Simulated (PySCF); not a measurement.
# C2H8N2OSi: core binding energies at several levels of theory, part 2 of 4

PySCF 2.14.0. Atoms count from 0. The steps go on from the part before.

**5. X-ray photoelectron lines: PBE0, X2C**

Job settings and geometry (Å):

```
{"job": {"kind": "xps", "xc": "PBE0"}, "charge": 0, "multiplicity": 1}
C      2.121555    -0.337483     0.476137
C      0.963589     0.623069     0.508138
O      1.127759     1.827119     0.469595
Si    -0.845949    -0.070978     0.602455
N     -1.720338     1.377484     0.338856
N     -1.116355    -1.317003    -0.560725
H      1.973843    -1.068801    -0.334284
H      2.141713    -0.915953     1.414873
H      3.070492     0.202104     0.350072
H     -1.029825    -0.771498     1.917209
H     -1.173819     2.231854     0.411431
H     -2.709210     1.510154     0.499794
H     -1.282358    -1.094224    -1.534985
H     -1.532083    -2.201355    -0.298035
```

Method: delta-SCF UKS PBE0, pcX-2 on the ionised atom, pcseg-1 elsewhere, spin-free X2C.

The program printed:

```text
ground state, core basis on atom 0 (C), 159 functions
  cycle   1  E = -555.37326600  |g| = 8.22e-01
  cycle   2  E = -555.00913887  |g| = 1.57e+00
  cycle   3  E = -555.50457957  |g| = 2.24e-01
  cycle   4  E = -555.51475661  |g| = 6.26e-02
  cycle   5  E = -555.51550317  |g| = 1.67e-02
  cycle   6  E = -555.51557251  |g| = 3.90e-03
  cycle   7  E = -555.51557529  |g| = 9.74e-04
  cycle   8  E = -555.51557605  |g| = 2.65e-04
  E(ground) = -555.51554187 Eh
hole in C 1s of atom 0
  cycle   1  E = -544.29711565  |g| = 1.51e+00
  cycle   2  E = -543.81904367  |g| = 1.70e+00
  cycle   3  E = -544.74958970  |g| = 4.99e-01
  cycle   4  E = -544.78558879  |g| = 4.04e-01
  cycle   5  E = -544.84740240  |g| = 3.21e-02
  cycle   6  E = -544.84778770  |g| = 1.44e-02
  cycle   7  E = -544.84787981  |g| = 3.70e-03
  cycle   8  E = -544.84788725  |g| = 1.56e-03
  cycle   9  E = -544.84789015  |g| = 5.85e-04
  cycle  10  E = -544.84788981  |g| = 3.14e-04
  E(ion) = -544.84786966 Eh   <S^2> = 0.7629   hole on atom = 1.000   binding energy = 290.282 eV
ground state, core basis on atom 1 (C), 159 functions
  cycle   1  E = -555.52146098  |g| = 6.11e-02
  cycle   2  E = -555.52132607  |g| = 3.48e-02
  cycle   3  E = -555.52129898  |g| = 3.75e-02
  cycle   4  E = -555.52155928  |g| = 6.13e-03
  cycle   5  E = -555.52156670  |g| = 3.30e-04
  E(ground) = -555.52150586 Eh
hole in C 1s of atom 1
  cycle   1  E = -544.22943142  |g| = 1.51e+00
  cycle   2  E = -542.23472175  |g| = 2.26e+00
  cycle   3  E = -544.45541482  |g| = 8.19e-01
  cycle   4  E = -544.70221713  |g| = 4.53e-01
  cycle   5  E = -544.76201913  |g| = 2.34e-01
  cycle   6  E = -544.78182200  |g| = 6.59e-02
  cycle   7  E = -544.78384630  |g| = 1.27e-02
  cycle   8  E = -544.78401802  |g| = 7.17e-03
  cycle   9  E = -544.78410239  |g| = 4.99e-03
  cycle  10  E = -544.78420199  |g| = 3.10e-03
  cycle  11  E = -544.78425727  |g| = 1.06e-03
  cycle  12  E = -544.78426143  |g| = 2.41e-04
  E(ion) = -544.78428992 Eh   <S^2> = 0.8089   hole on atom = 1.000   binding energy = 292.175 eV
ground state, core basis on atom 2 (O), 159 functions
  cycle   1  E = -555.54294885  |g| = 9.57e-02
  cycle   2  E = -555.54193793  |g| = 8.46e-02
  cycle   3  E = -555.54258485  |g| = 6.08e-02
  cycle   4  E = -555.54324857  |g| = 3.00e-03
  cycle   5  E = -555.54325260  |g| = 3.88e-04
  E(ground) = -555.54326261 Eh
hole in O 1s of atom 2
  cycle   1  E = -534.97701768  |g| = 2.23e+00
  cycle   2  E = -533.43442190  |g| = 2.40e+00
  cycle   3  E = -535.27245699  |g| = 1.03e+00
  cycle   4  E = -535.78767122  |g| = 2.65e-01
  cycle   5  E = -535.80990594  |g| = 9.66e-02
  cycle   6  E = -535.81309651  |g| = 3.13e-02
  cycle   7  E = -535.81349551  |g| = 9.56e-03
  cycle   8  E = -535.81353996  |g| = 2.90e-03
  cycle   9  E = -535.81354465  |g| = 9.66e-04
  cycle  10  E = -535.81354545  |g| = 4.10e-04
  E(ion) = -535.81372450 Eh   <S^2> = 0.7609   hole on atom = 1.000   binding energy = 536.868 eV
ground state, core basis on atom 3 (Si), 170 functions
  cycle   1  E = -555.59088327  |g| = 2.15e-01
  cycle   2  E = -555.58987101  |g| = 9.34e-02
  cycle   3  E = -555.58825042  |g| = 1.29e-01
  cycle   4  E = -555.59145863  |g| = 1.16e-02
  cycle   5  E = -555.59147882  |g| = 1.32e-03
  cycle   6  E = -555.59148008  |g| = 2.81e-04
  E(ground) = -555.59167648 Eh
hole in Si 1s of atom 3
  cycle   1  E = -486.73040979  |g| = 4.39e+00
  cycle   2  E = -487.01465527  |g| = 1.99e+00
  cycle   3  E = -487.45514860  |g| = 8.64e-01
  cycle   4  E = -487.70523697  |g| = 4.99e-01
  cycle   5  E = -487.79154092  |g| = 1.59e-01
  cycle   6  E = -487.80211080  |g| = 3.46e-02
  cycle   7  E = -487.80257465  |g| = 1.04e-02
  cycle   8  E = -487.80262560  |g| = 2.22e-03
  cycle   9  E = -487.80262814  |g| = 4.42e-04
  E(ion) = -487.80281917 Eh   <S^2> = 0.7518   hole on atom = 1.000   binding energy = 1844.629 eV
hole in Si 2p of atom 3
  cycle   1  E = -551.34383180  |g| = 1.23e+00
  cycle   2  E = -551.28656139  |g| = 1.05e+00
  cycle   3  E = -551.59917674  |g| = 4.07e-01
  cycle   4  E = -551.65994813  |g| = 1.58e-01
  cycle   5  E = -551.66859444  |g| = 4.82e-02
  cycle   6  E = -551.66953670  |g| = 1.55e-02
  cycle   7  E = -551.66964377  |g| = 1.97e-03
  cycle   8  E = -551.66964656  |g| = 8.11e-04
  cycle   9  E = -551.66964646  |g| = 1.93e-04
  E(ion) = -551.66985360 Eh   <S^2> = 0.7529   hole on atom = 1.002   binding energy = 106.718 eV
  2p3/2 = 106.500 eV   2p1/2 = 107.116 eV
ground state, core basis on atom 4 (N), 159 functions
  cycle   1  E = -555.52901412  |g| = 7.33e-02
  cycle   2  E = -555.52900475  |g| = 1.93e-02
  cycle   3  E = -555.52897266  |g| = 2.33e-02
  cycle   4  E = -555.52908513  |g| = 1.85e-03
  cycle   5  E = -555.52908775  |g| = 4.54e-04
  E(ground) = -555.52927720 Eh
hole in N 1s of atom 4
  cycle   1  E = -539.99498247  |g| = 1.87e+00
  cycle   2  E = -539.65706407  |g| = 1.86e+00
  cycle   3  E = -540.65655551  |g| = 3.01e-01
  cycle   4  E = -540.67675896  |g| = 1.75e-01
  cycle   5  E = -540.68860287  |g| = 5.06e-02
  cycle   6  E = -540.68943774  |g| = 2.10e-02
  cycle   7  E = -540.68961995  |g| = 3.97e-03
  cycle   8  E = -540.68962755  |g| = 1.70e-03
  cycle   9  E = -540.68962974  |g| = 4.02e-04
  E(ion) = -540.68971275 Eh   <S^2> = 0.7601   hole on atom = 1.000   binding energy = 403.805 eV
```

Wall time 97 s (1 thread of Arm Neoverse N1, shared host); peak memory 0.75 GiB.

Binding energies by hole, beside the orbital energy of the ground state; the difference holds orbital relaxation and, for a density functional, its self-interaction error:

| hole | stands for | environment | ΔSCF (eV; 2p as the shell's mean) | −ε (eV) | ⟨S²⟩ |
| --- | --- | --- | --- | --- | --- |
| C1s on C0 | C0 | methyl carbon α to a carbonyl | 290.28 | 278.3 | 0.763 |
| C1s on C1 | C1 | carbonyl carbon | 292.17 | 280.3 | 0.809 |
| O1s on O2 | O2 | carbonyl oxygen | 536.87 | 522.8 | 0.761 |
| Si1s on Si3 | Si3 | silicon bonded to C, 2 N, H | 1844.63 | 1806.8 | 0.752 |
| Si2p on Si3 | Si3 | silicon bonded to C, 2 N, H | 106.71 | 99.6 | 0.753 |
| N1s on N4 | N4, N5 | nitrogen bonded to Si, 2 H | 403.81 | 390.8 | 0.760 |

Each hole run stands for the others of its class of like atoms.

With the spin-orbit splitting: Si3 2p3/2 106.50, 2p1/2 107.12 eV. The table gives each 2p level as the mean over the whole 2p shell (two parts 2p3/2, one part 2p1/2), which differs a little from the single hole in the log.

**6. Core-electron binding energies: PBE, X2C**

The job, as its differences from that of step 5:

```diff
@@ -1,2 +1,2 @@
-{"job": {"kind": "xps", "xc": "PBE0"}, "charge": 0, "multiplicity": 1}
+{"job": {"kind": "xps", "xc": "PBE"}, "charge": 0, "multiplicity": 1}
 C      2.121555    -0.337483     0.476137
```

With the program's defaults for keys left out, this is: delta-SCF UKS PBE, pcX-2 on the ionised atom, pcseg-1 elsewhere, spin-free X2C.

The program printed:

```text
ground state, core basis on atom 0 (C), 159 functions
  cycle   1  E = -555.28368178  |g| = 9.59e-01
  cycle   2  E = -554.26179498  |g| = 2.33e+00
  cycle   3  E = -555.42367169  |g| = 4.96e-01
  cycle   4  E = -555.47648439  |g| = 1.12e-01
  cycle   5  E = -555.47853274  |g| = 5.00e-02
  cycle   6  E = -555.47918378  |g| = 1.21e-02
  cycle   7  E = -555.47921996  |g| = 2.86e-03
  cycle   8  E = -555.47922412  |g| = 7.79e-04
  cycle   9  E = -555.47922005  |g| = 4.25e-04
  E(ground) = -555.47919189 Eh
hole in C 1s of atom 0
  cycle   1  E = -544.27355428  |g| = 1.52e+00
  cycle   2  E = -539.93332784  |g| = 3.04e+00
  cycle   3  E = -544.40052870  |g| = 9.38e-01
  cycle   4  E = -544.62661765  |g| = 7.03e-01
  cycle   5  E = -544.75765308  |g| = 3.97e-01
  cycle   6  E = -544.82153005  |g| = 1.13e-01
  cycle   7  E = -544.82699958  |g| = 2.44e-02
  cycle   8  E = -544.82722826  |g| = 1.29e-02
  cycle   9  E = -544.82729474  |g| = 4.73e-03
  cycle  10  E = -544.82730547  |g| = 7.06e-04
  cycle  11  E = -544.82730558  |g| = 2.72e-04
  E(ion) = -544.82730021 Eh   <S^2> = 0.7606   hole on atom = 1.000   binding energy = 289.853 eV
ground state, core basis on atom 1 (C), 159 functions
  cycle   1  E = -555.48435446  |g| = 7.59e-02
  cycle   2  E = -555.48360849  |g| = 6.66e-02
  cycle   3  E = -555.48324633  |g| = 7.98e-02
  cycle   4  E = -555.48445295  |g| = 1.45e-02
  cycle   5  E = -555.48450399  |g| = 1.31e-03
  cycle   6  E = -555.48450436  |g| = 5.59e-04
  cycle   7  E = -555.48450347  |g| = 5.31e-05
  E(ground) = -555.48441616 Eh
hole in C 1s of atom 1
  cycle   1  E = -544.21036955  |g| = 1.52e+00
  cycle   2  E = -541.41258888  |g| = 2.66e+00
  cycle   3  E = -544.31404564  |g| = 9.62e-01
  cycle   4  E = -544.35829841  |g| = 8.89e-01
  cycle   5  E = -544.69506487  |g| = 3.79e-01
  cycle   6  E = -544.74453138  |g| = 2.18e-01
  cycle   7  E = -544.54278883  |g| = 5.23e-01
  cycle   8  E = -544.66119781  |g| = 3.66e-01
  cycle   9  E = -544.76162192  |g| = 1.06e-01
  cycle  10  E = -544.76896929  |g| = 4.69e-02
  cycle  11  E = -544.77026612  |g| = 1.39e-02
  cycle  12  E = -544.77024326  |g| = 1.53e-02
  cycle  13  E = -544.77042460  |g| = 2.92e-03
  cycle  14  E = -544.77043228  |g| = 1.81e-03
  cycle  15  E = -544.77043628  |g| = 4.77e-04
  E(ion) = -544.77047505 Eh   <S^2> = 0.9193   hole on atom = 1.000   binding energy = 291.541 eV
ground state, core basis on atom 2 (O), 159 functions
  cycle   1  E = -555.50638620  |g| = 1.20e-01
  cycle   2  E = -555.50216075  |g| = 1.57e-01
  cycle   3  E = -555.50460454  |g| = 1.09e-01
  cycle   4  E = -555.50685100  |g| = 6.91e-03
  cycle   5  E = -555.50686175  |g| = 1.33e-03
  cycle   6  E = -555.50686070  |g| = 6.61e-04
  cycle   7  E = -555.50685998  |g| = 1.49e-04
  E(ground) = -555.50688232 Eh
hole in O 1s of atom 2
  cycle   1  E = -534.94979547  |g| = 2.25e+00
  cycle   2  E = -532.78443202  |g| = 2.76e+00
  cycle   3  E = -535.02599665  |g| = 1.20e+00
  cycle   4  E = -535.72422600  |g| = 4.26e-01
  cycle   5  E = -535.77428736  |g| = 1.77e-01
  cycle   6  E = -535.77782091  |g| = 1.44e-01
  cycle   7  E = -535.78844841  |g| = 2.35e-02
  cycle   8  E = -535.78868514  |g| = 1.31e-02
  cycle   9  E = -535.78879020  |g| = 3.46e-03
  cycle  10  E = -535.78879683  |g| = 1.37e-03
  cycle  11  E = -535.78879777  |g| = 2.25e-04
  E(ion) = -535.78904623 Eh   <S^2> = 0.7666   hole on atom = 1.000   binding energy = 536.550 eV
ground state, core basis on atom 3 (Si), 170 functions
  cycle   1  E = -555.55488687  |g| = 2.73e-01
  cycle   2  E = -555.55231537  |g| = 1.31e-01
  cycle   3  E = -555.54123007  |g| = 2.67e-01
  cycle   4  E = -555.55542392  |g| = 2.84e-02
  cycle   5  E = -555.55556734  |g| = 4.19e-03
  cycle   6  E = -555.55557091  |g| = 1.36e-03
  cycle   7  E = -555.55557241  |g| = 4.82e-04
  E(ground) = -555.55581728 Eh
hole in Si 1s of atom 3
  cycle   1  E = -486.73130551  |g| = 4.42e+00
  cycle   2  E = -486.16646307  |g| = 2.61e+00
  cycle   3  E = -486.65961495  |g| = 1.52e+00
  cycle   4  E = -487.46939963  |g| = 9.23e-01
  cycle   5  E = -487.73304592  |g| = 4.20e-01
  cycle   6  E = -487.80595878  |g| = 1.38e-01
  cycle   7  E = -487.81326071  |g| = 4.78e-02
  cycle   8  E = -487.81430108  |g| = 1.32e-02
  cycle   9  E = -487.81439392  |g| = 2.93e-03
  cycle  10  E = -487.81439732  |g| = 1.24e-03
  cycle  11  E = -487.81439766  |g| = 3.76e-04
  E(ion) = -487.81463264 Eh   <S^2> = 0.7514   hole on atom = 1.000   binding energy = 1843.332 eV
hole in Si 2p of atom 3
  cycle   1  E = -551.32045405  |g| = 1.24e+00
  cycle   2  E = -550.76213893  |g| = 1.54e+00
  cycle   3  E = -551.40118389  |g| = 7.54e-01
  cycle   4  E = -551.60973235  |g| = 3.18e-01
  cycle   5  E = -551.64357362  |g| = 1.23e-01
  cycle   6  E = -551.64955183  |g| = 5.02e-02
  cycle   7  E = -551.65069524  |g| = 1.00e-02
  cycle   8  E = -551.65073870  |g| = 3.45e-03
  cycle   9  E = -551.65074432  |g| = 6.86e-04
  cycle  10  E = -551.65074510  |g| = 4.34e-04
  E(ion) = -551.65099947 Eh   <S^2> = 0.7519   hole on atom = 1.002   binding energy = 106.256 eV
  2p3/2 = 106.035 eV   2p1/2 = 106.658 eV
ground state, core basis on atom 4 (N), 159 functions
  cycle   1  E = -555.49270420  |g| = 9.23e-02
  cycle   2  E = -555.49252859  |g| = 3.67e-02
  cycle   3  E = -555.49222344  |g| = 5.30e-02
  cycle   4  E = -555.49283097  |g| = 6.72e-03
  cycle   5  E = -555.49284349  |g| = 2.37e-03
  cycle   6  E = -555.49284432  |g| = 7.42e-04
  cycle   7  E = -555.49284318  |g| = 1.44e-04
  E(ground) = -555.49311713 Eh
hole in N 1s of atom 4
  cycle   1  E = -539.97004046  |g| = 1.88e+00
  cycle   2  E = -537.67037074  |g| = 2.73e+00
  cycle   3  E = -540.35426096  |g| = 8.23e-01
  cycle   4  E = -540.40673844  |g| = 7.88e-01
  cycle   5  E = -540.61007350  |g| = 3.58e-01
  cycle   6  E = -540.66277253  |g| = 1.01e-01
  cycle   7  E = -540.66657913  |g| = 3.54e-02
  cycle   8  E = -540.66715252  |g| = 1.14e-02
  cycle   9  E = -540.66722002  |g| = 1.90e-03
  cycle  10  E = -540.66722163  |g| = 5.56e-04
  cycle  11  E = -540.66722199  |g| = 1.92e-04
  E(ion) = -540.66733020 Eh   <S^2> = 0.7583   hole on atom = 1.000   binding energy = 403.430 eV
```

It took 54 s on 1 thread of Arm Neoverse N1, shared host; peak memory 0.63 GiB.

Binding energies by hole, beside the orbital energy of the ground state; the difference holds orbital relaxation and, for a density functional, its self-interaction error:

| hole | stands for | environment | ΔSCF (eV; 2p as the shell's mean) | −ε (eV) | ⟨S²⟩ |
| --- | --- | --- | --- | --- | --- |
| C1s on C0 | C0 | methyl carbon α to a carbonyl | 289.85 | 269.0 | 0.761 |
| C1s on C1 | C1 | carbonyl carbon | 291.54 (doubtful) | 270.9 | 0.919 |
| O1s on O2 | O2 | carbonyl oxygen | 536.55 | 510.4 | 0.767 |
| Si1s on Si3 | Si3 | silicon bonded to C, 2 N, H | 1843.33 | 1783.5 | 0.751 |
| Si2p on Si3 | Si3 | silicon bonded to C, 2 N, H | 106.24 | 94.0 | 0.752 |
| N1s on N4 | N4, N5 | nitrogen bonded to Si, 2 H | 403.43 | 380.0 | 0.758 |

Each hole run stands for the others of its class of like atoms.

Doubtful: the ion did not converge, its hole moved, or its ⟨S²⟩ is well above 0.75.

With the spin-orbit splitting: Si3 2p3/2 106.03, 2p1/2 106.66 eV. The table gives each 2p level as the mean over the whole 2p shell (two parts 2p3/2, one part 2p1/2), which differs a little from the single hole in the log.

(Continued in part 3 of 4.)
